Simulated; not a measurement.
# TiNb3B: one candidate of a structure search, part 2 of 2

Where does this trial cell of TiNb3B go when cell and atoms are let free?

DFT PBE, scalar-relativistic, plane waves, PAW. The steps go on from the part before.

## 4. Spin check on a coarse mesh

The input, input.yaml:

```yaml
crystal:
  lattice:
    - [4.5664146224, 0.0, 0.0]
    - [0.0, 4.5664146224, 0.0]
    - [0.0, 0.0, 4.5664146224]
  atoms:
    - { symbol: Ti, position: [0.5, 0.5, 0.5], spin: 1.0 }
    - { symbol: Nb, position: [0.0, 0.5, 0.5], spin: 1.0 }
    - { symbol: Nb, position: [0.5, 0.0, 0.5], spin: 1.0 }
    - { symbol: Nb, position: [0.5, 0.5, 0.0], spin: 1.0 }
    - { symbol: B, position: [0.0, 0.0, 0.0] }
basis:
  ecutwfc: 420
kpoints:
  mp_grid: { grid: [4, 4, 4] }
hamiltonian:
  xc: pbe
scf:
  occupations: { method: gaussian, width: 0.1 }
  lower_state_search: "off"
output:
  forces: true
  stress: true
  eigenvalues: true
  populations: true
magnetization:
  spin_polarized: true
```

Command:

```
$ dft run input.yaml --threads 1 --pin off --max-ram 2560MiB --backend cpu --events-out ev --progress --plain --runs-dir out
```

Output, cut to the lines that bear on the results:

```text
[...]
SCF converged after 15 iterations
Magnetization: 0.0000 μB (27.0000 up, 27.0000 down)
Absolute magnetization: 0.0000 μB (∫|ρ↑−ρ↓|, with the PAW one-centre terms)
Spin contamination: 0.0000 ħ² per cell (⟨S²⟩ above its minimum at these occupations)
Per-site moments (μB) at R_I (Å): [(6.684974177780441e-8, 0.94182301587), (2.8073349686669097e-6, 0.94182301587), (2.8073349687304655e-6, 0.94182301587), (2.8073349686322796e-6, 0.94182301587), (-1.4227604971305158e-6, 1.3319388823984848)]
Free energy (F): -16303.105517 eV
[...]
E sigma→0 (E₀):  -16303.093357 eV
Entropy (-TS):   -0.024321 eV (-4.864 meV/atom)
Fermi energy:    12.615768 eV
[...]
--- Forces (eV/Å), atoms counted from 1 ---
  atom   1  Ti     0.00000000     0.00000000    -0.00000000
  atom   2  Nb     0.00000000    -0.00000000    -0.00000000
  atom   3  Nb     0.00000000    -0.00000000     0.00000000
  atom   4  Nb     0.00000000    -0.00000000     0.00000000
  atom   5  B     -0.00000000    -0.00000000    -0.00000000
[...]
--- Stress (GPa, compression-positive) ---
        0.218364       0.000000       0.000000
        0.000000       0.218364       0.000000
        0.000000       0.000000       0.218364
  P = ⅓ Tr σ = 0.2184 GPa (2.184 kbar)
--- Band table (eV; the first three rows and the last of 20) ---
[...]
--- Löwdin populations: 5 sites ---
  site symbol       q [e]    m [muB]
     0     Ti     11.8167    -0.0000
     1     Nb     12.8107     0.0000
     2     Nb     12.8107     0.0000
     3     Nb     12.8107     0.0000
     4      B      3.5711    -0.0000
  spilling = 0.003338 (of n_electrons = 54.000000)
```

Run time: 4.7 s. Hardware: 1 thread of AMD EPYC 7R43 (Zen 3), shared host; peak memory 0.45 GiB.

Site by site:

```csv
atom,Löwdin electrons
Ti1,11.82
Nb2,12.81
Nb3,12.81
Nb4,12.81
B5,3.57
```

The Löwdin counts miss 0.18 of the 54 electrons, which the atomic orbitals do not span, so they are no charges.

The same cell is solved with trial moments on Nb and Ti. The largest site moment that stays is 0.00 μB and the cell's total 0.00 μB. The workflow keeps spin only above 0.25 μB on a site, so the next run goes without spin.

## 5. Full relaxation

The end of the coarse run is made exact in the group found at a tolerance of 0.06 Å and reduced to its primitive cell.

The input, input.yaml:

```yaml
crystal:
  lattice:
    - [4.5664146224, 0.0, 0.0]
    - [0.0, 4.5664146224, 0.0]
    - [0.0, 0.0, 4.5664146224]
  atoms:
    - { symbol: Ti, position: [0.5, 0.5, 0.5] }
    - { symbol: Nb, position: [0.0, 0.5, 0.5] }
    - { symbol: Nb, position: [0.5, 0.0, 0.5] }
    - { symbol: Nb, position: [0.5, 0.5, 0.0] }
    - { symbol: B, position: [0.0, 0.0, 0.0] }
basis:
  ecutwfc: 420
kpoints:
  mp_grid: { grid: [8, 8, 8] }
hamiltonian:
  xc: pbe
scf:
  occupations: { method: gaussian, width: 0.1 }
output:
  forces: true
  stress: true
  eigenvalues: true
relax:
  adjacent_minimum: "off"
  f_tol: 0.01
  max_steps: 80
  cell: { stress_tol: 0.05 }
```

Command:

```
$ dft run input.yaml --threads 1 --pin off --max-ram 2560MiB --backend cpu --events-out ev --progress --plain --runs-dir out
```

Output:

```text
Warning: RAYON_NUM_THREADS=1 ignored (pool sized by the plan → 1); use --threads N
Engine: dft, x86_64-unknown-linux-gnu
Pseudopotentials: kind: paw
Pseudopotential: Ti, paw, valence charge 12, recommended cutoff 420 eV (normal), Ti.paw
Pseudopotential: Nb, paw, valence charge 13, recommended cutoff 420 eV (normal), Nb.paw
Pseudopotential: B, paw, valence charge 3, recommended cutoff 420 eV (normal), B.paw
Functional definition: PBE
  parameter kappa = 0.804
  parameter beta = 0.06672455060314922
  exchange = pbe_x(kappa = kappa, mu = beta*pi^2/3)
  correlation = pbe_c(beta = beta)
Crystal: 5 atoms, lattice volume = 95.220 Å³
Basis set: ecut = 420 eV, 1863 PW (Γ), exchange–correlation on 64×64×64 points (8 copies of the dense FFT grid, shifted against one another)
Bands: 33, of which v1, the nominal top of the filled ones, is band 27 counted from 1 (26 counted from 0)
Symmetry: 48 space group operations
Space group: Pm-3m (ITA 221), of the structure as read, at distance tolerance 4.6e-5 Å
k-points: 35 of 512
Non-local potential: Ti, projectors of the file, l = 0: 3, l = 1: 2, l = 2: 3, l = 3: 1
Non-local potential: Nb, projectors of the file, l = 0: 3, l = 1: 2, l = 2: 2, l = 3: 1
Non-local potential: B, projectors of the file, l = 0: 2, l = 1: 2, l = 2: 1
PAW form: soft (Blöchl's): semilocal exchange-correlation on the pseudo side does not see the compensation charge
PAW one-centre angular grid: Ti, 590 points (default); XC on 64 Gauss nodes
PAW one-centre angular grid: Nb, 590 points (default); XC on 64 Gauss nodes
PAW one-centre angular grid: B, 110 points (default); XC on 64 Gauss nodes
Initial density: superposition of atomic densities (neutral atoms: chi_scale 0, normalization atom), corrected by the library's trained network
Initial wavefunctions: pseudopotential atomic-orbital guess
Functional: x = pbe(κ = 0.804, μ = 0.2195149727645171), c = pbe(β = 0.06672455060314922)
SCF iter   1: F=—  HF=-16302.818357 eV  |F-HF|=—  |Δ(HF+E_count)|=         —  Δρ=9.94e-3  dr2=1.43e-1  ethr=1.77e-3  ⟨swp⟩=4.6  Hψ=4664  notcnv=0
preconditioner: auto → Kerker (q_TF=auto, 2.482 Å⁻¹)  [metal: Δε(μ)=0.025 eV  Ē_g=3.441 eV  σ=0.100 eV  W_gap=0.14  n_scr=26 (ndim 8)  ℏωp=17.8 eV  f_vac=0.000  D(μ)=6.75/eV (n_scr^D=80)]
SCF iter   2: F=—  HF=-16302.805314 eV  |F-HF|=—  |Δ(HF+E_count)|=   1.30e-2  Δρ=3.68e-3  dr2=1.62e-2  ethr=2.64e-4  ⟨swp⟩=2.0  Hψ=1561  notcnv=0  defer=9
SCF iter   3: F=—  HF=-16302.804495 eV  |F-HF|=—  |Δ(HF+E_count)|=   8.19e-4  Δρ=1.66e-3  dr2=2.99e-3  ethr=3.01e-5  ⟨swp⟩=1.5  Hψ=1161  notcnv=0  defer=9
SCF iter   4: F=—  HF=-16302.804513 eV  |F-HF|=—  |Δ(HF+E_count)|=   1.85e-5  Δρ=4.25e-4  dr2=2.21e-4  ethr=5.54e-6  ⟨swp⟩=1.9  Hψ=1278  notcnv=0  defer=9
SCF iter   5: F=—  HF=-16302.804505 eV  |F-HF|=—  |Δ(HF+E_count)|=   8.42e-6  Δρ=1.03e-4  dr2=1.02e-5  ethr=4.09e-7  ⟨swp⟩=2.0  Hψ=1441  notcnv=0  defer=9
SCF iter   6: F=—  HF=-16302.804537 eV  |F-HF|=—  |Δ(HF+E_count)|=   3.15e-5  Δρ=2.71e-5  dr2=8.38e-7  ethr=1.89e-8  ⟨swp⟩=2.1  Hψ=1523  notcnv=0  defer=9
SCF iter   7: F=-16302.804537 eV  HF=-16302.804537 eV  |F-HF|=1.59e-8  |Δ(HF+E_count)|=   3.82e-8  Δρ=5.13e-6  dr2=3.02e-8  ethr=1.85e-10  ⟨swp⟩=7.9  Hψ=4230  notcnv=0
SCF 1 converged in 7 iterations: F = -16302.804537 eV  dr2 = 3.02e-8
relax step   1: F+E_penalty+E_count = -16302.80453653 eV  Δ(F+E_penalty+E_count) = +0.000e0 eV  max|allowed force component| = 4.156e-29 eV/Å  Δτ_max = 0.0000 Å  P = +1.162 GPa  Ω = 95.220 Å³  (7 SCF iters, dr2 threshold 1.00e-7 eV, accepted)
Crystal: 5 atoms, lattice volume = 96.327 Å³
Initial density: handed on by an earlier stage of this run
Initial wavefunctions: those handed on with the density
iter 1 solved again at ethr=4.55e-5 eV; its pass at ethr=3.10e-3 eV (dr2=2.46e-2 eV) is discarded
SCF iter   1: F=—  HF=-16302.810914 eV  |F-HF|=—  |Δ(HF+E_count)|=         —  Δρ=3.09e-3  dr2=2.11e-2  ethr=4.55e-5  ⟨swp⟩=1.3  Hψ=4835  notcnv=0
preconditioner: auto → Kerker (q_TF=auto, 2.477 Å⁻¹)  [metal: Δε(μ)=0.032 eV  Ē_g=3.398 eV  σ=0.100 eV  W_gap=0.18  n_scr=26 (ndim 8)  ℏωp=17.7 eV  f_vac=0.000  D(μ)=6.78/eV (n_scr^D=80)]
SCF iter   2: F=—  HF=-16302.808678 eV  |F-HF|=—  |Δ(HF+E_count)|=   2.24e-3  Δρ=7.82e-4  dr2=1.88e-3  ethr=3.91e-5  ⟨swp⟩=2.0  Hψ=1365  notcnv=0
SCF iter   3: F=—  HF=-16302.808453 eV  |F-HF|=—  |Δ(HF+E_count)|=   2.24e-4  Δρ=2.52e-4  dr2=8.88e-5  ethr=3.48e-6  ⟨swp⟩=2.0  Hψ=1382  notcnv=0
SCF iter   4: F=—  HF=-16302.808479 eV  |F-HF|=—  |Δ(HF+E_count)|=   2.57e-5  Δρ=6.32e-5  dr2=3.32e-6  ethr=1.64e-7  ⟨swp⟩=2.1  Hψ=1549  notcnv=0
iter 5 did not close the SCF: its close was put off for the readings that it lacked (scf_convergence_deferred on its scf_iter line)
SCF iter   5: F=-16302.808479 eV  HF=-16302.808479 eV  |F-HF|=7.01e-9  |Δ(HF+E_count)|=   1.84e-7  Δρ=1.15e-5  dr2=1.41e-7  ethr=6.14e-9  ⟨swp⟩=2.1  Hψ=1524  notcnv=0
SCF iter   6: F=-16302.808479 eV  HF=-16302.808479 eV  |F-HF|=9.06e-9  |Δ(HF+E_count)|=   1.52e-8  Δρ=3.61e-6  dr2=1.78e-8  ethr=2.62e-10  ⟨swp⟩=2.3  Hψ=3924  notcnv=0
SCF 2 converged in 6 iterations: F = -16302.808479 eV  dr2 = 1.78e-8
relax step   2: F+E_penalty+E_count = -16302.80847893 eV  Δ(F+E_penalty+E_count) = -3.942e-3 eV  max|allowed force component| = 7.619e-30 eV/Å  Δτ_max = 0.0000 Å  P = +0.076 GPa  Ω = 96.327 Å³  energy of the carried Pulay correction = -3.087e-4 eV  (6 SCF iters, dr2 threshold 5.00e-7 eV, accepted)
Crystal: 5 atoms, lattice volume = 96.406 Å³
iter 1 solved again at ethr=2.30e-7 eV; its pass at ethr=3.10e-3 eV (dr2=1.24e-4 eV) is discarded
SCF iter   1: F=—  HF=-16302.808449 eV  |F-HF|=—  |Δ(HF+E_count)|=         —  Δρ=2.22e-4  dr2=1.09e-4  ethr=2.30e-7  ⟨swp⟩=1.3  Hψ=4642  notcnv=0
preconditioner: auto → Kerker (q_TF=auto, 2.477 Å⁻¹)  [metal: Δε(μ)=0.011 eV  Ē_g=3.399 eV  σ=0.100 eV  W_gap=0.06  n_scr=26 (ndim 8)  ℏωp=17.7 eV  f_vac=0.000  D(μ)=6.82/eV (n_scr^D=80)]
SCF iter   2: F=—  HF=-16302.808440 eV  |F-HF|=—  |Δ(HF+E_count)|=   9.39e-6  Δρ=5.65e-5  dr2=9.96e-6  ethr=2.01e-7  ⟨swp⟩=2.0  Hψ=1363  notcnv=0
SCF iter   3: F=—  HF=-16302.808476 eV  |F-HF|=—  |Δ(HF+E_count)|=   3.62e-5  Δρ=1.77e-5  dr2=5.04e-7  ethr=1.84e-8  ⟨swp⟩=2.0  Hψ=1389  notcnv=0
SCF iter   4: F=—  HF=-16302.808476 eV  |F-HF|=—  |Δ(HF+E_count)|=   6.86e-8  Δρ=4.82e-6  dr2=1.95e-8  ethr=9.33e-10  ⟨swp⟩=2.1  Hψ=1569  notcnv=0
iter 5 did not close the SCF: its close was put off for the readings that it lacked (scf_convergence_deferred on its scf_iter line)
SCF iter   5: F=-16302.808476 eV  HF=-16302.808476 eV  |F-HF|=2.82e-10  |Δ(HF+E_count)|=   1.58e-9  Δρ=9.46e-7  dr2=1.18e-9  ethr=3.61e-11  ⟨swp⟩=2.1  Hψ=1519  notcnv=0
SCF iter   6: F=-16302.808476 eV  HF=-16302.808476 eV  |F-HF|=2.55e-11  |Δ(HF+E_count)|=  7.28e-12  Δρ=2.61e-7  dr2=7.97e-11  ethr=2.19e-12  ⟨swp⟩=1.9  Hψ=3338  notcnv=0
SCF 3 converged in 6 iterations: F = -16302.808476 eV  dr2 = 7.97e-11
relax step   3: F+E_penalty+E_count = -16302.80847601 eV  Δ(F+E_penalty+E_count) = +2.920e-6 eV  max|allowed force component| = 2.740e-29 eV/Å  Δτ_max = 0.0000 Å  P = +0.001 GPa  Ω = 96.406 Å³  energy of the carried Pulay correction = -3.306e-4 eV  (6 SCF iters, dr2 threshold 1.46e-8 eV, accepted)
Initial wavefunctions: pseudopotential atomic-orbital guess (no wavefunctions were taken with the density)
iter 1 solved again at ethr=3.55e-8 eV; its pass at ethr=3.10e-3 eV (dr2=1.92e-5 eV) is discarded
SCF iter   1: F=—  HF=-16302.808711 eV  |F-HF|=—  |Δ(HF+E_count)|=         —  Δρ=9.30e-5  dr2=2.04e-7  ethr=3.55e-8  ⟨swp⟩=3.5  Hψ=7648  notcnv=0
preconditioner: auto → Kerker (q_TF=auto, 2.477 Å⁻¹)  [metal: Δε(μ)=0.004 eV  Ē_g=3.399 eV  σ=0.100 eV  W_gap=0.02  n_scr=26 (ndim 8)  ℏωp=17.7 eV  f_vac=0.000  D(μ)=6.82/eV (n_scr^D=80)]
SCF iter   2: F=—  HF=-16302.808777 eV  |F-HF|=—  |Δ(HF+E_count)|=   6.62e-5  Δρ=4.72e-5  dr2=5.17e-8  ethr=3.78e-10  ⟨swp⟩=2.0  Hψ=2054  notcnv=0
SCF iter   3: F=—  HF=-16302.808786 eV  |F-HF|=—  |Δ(HF+E_count)|=   8.92e-6  Δρ=1.89e-6  dr2=3.58e-10  ethr=9.58e-11  ⟨swp⟩=1.8  Hψ=1183  notcnv=0
iter 4 did not close the SCF: its close was put off for the readings that it lacked (scf_convergence_deferred on its scf_iter line)
SCF iter   4: F=-16302.808786 eV  HF=-16302.808786 eV  |F-HF|=5.28e-11  |Δ(HF+E_count)|=   1.19e-8  Δρ=2.53e-7  dr2=1.41e-11  ethr=1.00e-12  ⟨swp⟩=2.0  Hψ=1500  notcnv=0
iter 5 did not close the SCF: its close was put off for the readings that it lacked (scf_convergence_deferred on its scf_iter line)
SCF iter   5: F=-16302.808786 eV  HF=-16302.808786 eV  |F-HF|=9.09e-12  |Δ(HF+E_count)|=  5.82e-11  Δρ=9.79e-8  dr2=8.48e-12  ethr=1.00e-12  ⟨swp⟩=1.0  Hψ=1155  notcnv=0
iter 6 did not close the SCF: its close was put off for the readings that it lacked (scf_convergence_deferred on its scf_iter line)
SCF iter   6: F=-16302.808786 eV  HF=-16302.808786 eV  |F-HF|=9.09e-12  |Δ(HF+E_count)|=  1.82e-12  Δρ=1.80e-8  dr2=3.08e-13  ethr=1.00e-12  ⟨swp⟩=1.0  Hψ=1155  notcnv=0
iter 7 did not close the SCF: its close was put off for the readings that it lacked (scf_convergence_deferred on its scf_iter line)
SCF iter   7: F=-16302.808786 eV  HF=-16302.808786 eV  |F-HF|=1.82e-12  |Δ(HF+E_count)|=  3.64e-12  Δρ=5.05e-9  dr2=3.90e-14  ethr=1.00e-12  ⟨swp⟩=1.0  Hψ=1155  notcnv=0
SCF iter   8: F=-16302.808786 eV  HF=-16302.808786 eV  |F-HF|=5.46e-12  |Δ(HF+E_count)|=  9.09e-12  Δρ=2.23e-9  dr2=6.62e-15  ethr=1.00e-12  ⟨swp⟩=1.5  Hψ=2545  notcnv=0
SCF 4 converged in 8 iterations: F = -16302.808786 eV  dr2 = 6.62e-15
relax step   4: F+E_penalty+E_count = -16302.80878606 eV  Δ(F+E_penalty+E_count) = -3.100e-4 eV  max|allowed force component| = 3.226e-29 eV/Å  Δτ_max = 0.0000 Å  P = +0.001 GPa  Ω = 96.406 Å³  stress off target by 8.53e-4 GPa  SCF on the basis re-selected at this cell (its energy is not comparable with the rows above)  (8 SCF iters)
basis re-selected at this cell: Δ(F+E_penalty+E_count) = -3.100e-4 eV, ΔP = +0.000 GPa vs the last step (what re-selecting the basis moved, of the pressure what is left beyond the Pulay correction that the steps carried, after the strain that the cell walked since its last selection, with what the two solves' SCF thresholds leave and, on support functions, any second-order correction that the steps lacked; it is no measure of the basis error at this ecutwfc). This SCF's stress stands 8.53e-4 GPa from its target on what of the cell is left free (relax.cell.stress_tol is 5.00e-2 GPa) and its largest allowed force component is 3.23e-29 eV/Å (relax.f_tol is 1.00e-2 eV/Å): within both
SCF converged after 8 iterations
Free energy (F): -16302.808786 eV
Harris-Foulkes:  -16302.808786 eV  (|F-HF|=5.46e-12)
Internal energy: -16302.774665 eV  (E = F + TS)
E sigma→0 (E₀):  -16302.791726 eV
Entropy (-TS):   -0.034121 eV (-6.824 meV/atom)
Fermi energy:    12.481880 eV
--- Per-component energies (eV) ---
  E_band       = -561.962578
  E_kinetic    = 1502.385566
  E_local      = -4602.412906  (includes V_loc(G=0)·N_el)
  E_nonlocal   = 392.027494
  E_hartree    = 1721.467473
  E_xc         = -649.733688
  E_vxc        = -790.637930  (∫ρ·V_xc dr)
  E_paw        = -10352.968139  (= ΣΔE_a)
  E_vpaw       = -506.259899  (= ΣTr[D̂ρ^β])
  E_aug_tail   = 0.000151  (compensation charges beyond the density's cutoff)
  E_ewald      = -4313.540616
  E_smearing   = -0.034121  (= −TS)
  E_closure    = 0.000000  (closes the sum)
  Σ components = -16302.808786   (vs F -16302.808786, Δ=0.00e0)
--- Forces (eV/Å), atoms counted from 1 ---
  atom   1  Ti    -0.00000000     0.00000000     0.00000000
  atom   2  Nb     0.00000000     0.00000000     0.00000000
  atom   3  Nb     0.00000000     0.00000000     0.00000000
  atom   4  Nb    -0.00000000     0.00000000    -0.00000000
  atom   5  B      0.00000000     0.00000000     0.00000000
  max |Σ_I F_I| component: 1.33e-28 eV/Å
--- Stress (GPa, compression-positive) ---
        0.000853       0.000000      -0.000000
        0.000000       0.000853       0.000000
       -0.000000       0.000000       0.000853
  P = ⅓ Tr σ = 0.0009 GPa (0.009 kbar)
--- Band table (eV; the first three rows and the last of 35) ---
  k-point 0: bands = ["-43.2450", "-42.3484", "-42.3484", "-41.9770", "-20.7472", "-20.7472", "-20.7472", "-18.4115", "-18.4115", "-18.4115", "-18.4090", "-18.4090", "-18.4090", "-17.1029", "-17.1029", "-17.1029", "5.6654", "8.6131", "8.6131", "8.6131", "9.6415", "10.1206", "10.1206", "10.9726", "10.9726", "12.6355", "12.6355", "12.6355", "13.7367", "13.7367", "13.7367", "13.7943", "15.8246"]
  k-point 1: bands = ["-43.2318", "-42.3517", "-42.3484", "-41.9906", "-20.7436", "-20.7436", "-20.6337", "-18.4157", "-18.4157", "-18.4122", "-18.4108", "-18.4100", "-18.4100", "-17.2492", "-17.1034", "-17.1034", "5.7703", "8.6349", "8.7326", "8.7326", "9.6576", "10.1485", "10.3039", "10.8307", "11.0758", "12.4170", "12.4170", "12.4593", "13.6600", "14.0020", "14.0020", "14.1845", "15.5304"]
  k-point 2: bands = ["-43.1980", "-42.3613", "-42.3483", "-42.0235", "-20.7348", "-20.7348", "-20.3117", "-18.4281", "-18.4281", "-18.4171", "-18.4140", "-18.4100", "-18.4100", "-17.6472", "-17.1046", "-17.1046", "6.0611", "8.6895", "9.0576", "9.0576", "9.3960", "10.2028", "10.4852", "11.0697", "11.3892", "12.1173", "12.1173", "12.5422", "13.4781", "13.9629", "13.9629", "14.5072", "15.1373"]
  k-point 34: bands = ["-42.8517", "-42.3801", "-42.3801", "-42.3801", "-19.4201", "-19.4201", "-19.4201", "-18.7735", "-18.6100", "-18.6100", "-18.6100", "-18.5246", "-18.5246", "-18.2865", "-18.2865", "-18.2865", "6.8474", "10.1166", "10.1166", "10.1166", "11.0651", "11.0651", "11.0651", "12.2391", "12.2391", "12.2391", "13.7256", "13.7657", "13.7657", "13.7657", "14.1037", "14.1037", "14.1037"]
--- Relaxed structure (3 steps of the walk, 3 accepted, 1 SCFs on fresh bases) ---
  F+E_penalty+E_count = -16302.80878606 eV   max|allowed force component| = 3.226e-29 eV/Å   (the final SCF, on the basis selected at the relaxed cell)
  cell:  # Å, volume = 96.4060 Å³
    - [4.585302074282441, 1.925929944387236e-34, 1.283953296258157e-34]
    - [1.925929944387236e-34, 4.585302074282441, 0.0]
    - [6.419766481290785e-35, 0.0, 4.585302074282441]
  atoms:
    - { symbol: Ti, position: [0.49999999999999994, 0.49999999999999994, 0.49999999999999994] }
    - { symbol: Nb, position: [4.744797322639655e-36, 0.49999999999999994, 0.49999999999999994] }
    - { symbol: Nb, position: [0.49999999999999994, 2.8556650552256813e-37, 0.49999999999999994] }
    - { symbol: Nb, position: [0.49999999999999994, 0.49999999999999994, -4.612997397031096e-37] }
    - { symbol: B, position: [-2.425118631559016e-35, -1.8012656502309432e-36, 1.076366059295536e-36] }
```

Run time: 16 s. Hardware: 1 thread of AMD EPYC 7R43 (Zen 3), shared host; peak memory 0.48 GiB.

The steps of the relaxation:

```
step  energy from step 1 (eV/cell)  largest force component (eV/Å)  pressure (GPa)  volume (Å³)
   1                        0.0000                          0.0000            1.16        95.22
   2                       -0.0039                          0.0000            0.08        96.33
   3                       -0.0039                          0.0000            0.00        96.41
   4                       -0.0042                          0.0000            0.00        96.41
```

Step 1 is the start. Step 4 repeats the geometry before it on a plane-wave basis chosen anew for that cell, so its energy need not be comparable with the rows above.

|  | before | after | change |
| --- | --- | --- | --- |
| a (Å) | 4.566 | 4.585 | +0.4 % |
| b (Å) | 4.566 | 4.585 | +0.4 % |
| c (Å) | 4.566 | 4.585 | +0.4 % |
| volume (Å³/atom) | 19.04 | 19.28 | +1.2 % |
| shortest distance (Å) | 2.283 | 2.293 | +0.4 % |
| space group (0.01 Å) | Pm-3m | Pm-3m | same |

The run keeps the 48 symmetry operations of the start, so it could not have lowered the symmetry.

## 6. Outcome

What follows sums up all 2 parts. Changes of volume or cell count from the first structure of part 1.

```
                              quantity                                                                      value
symmetry at the end (tolerance 0.05 Å)                                                space group Pm-3m (No. 221)
                     conventional cell  a = 4.585 Å, b = 4.585 Å, c = 4.585 Å, α = 90.00°, β = 90.00°, γ = 90.00°
                                volume                                                              19.28 Å³/atom
              energy over the elements                                                              +1.93 eV/atom
                       gap on the mesh                                                               none (metal)
```

The space group Pm-3m (No. 221) is kept, and the volume per atom grows by 29.9 % from the first guess. With a positive formation energy it can't be a ground state. No finished test with a distortion of lower symmetry is shown, so the end may be a saddle point. Other magnetic orders were not searched.
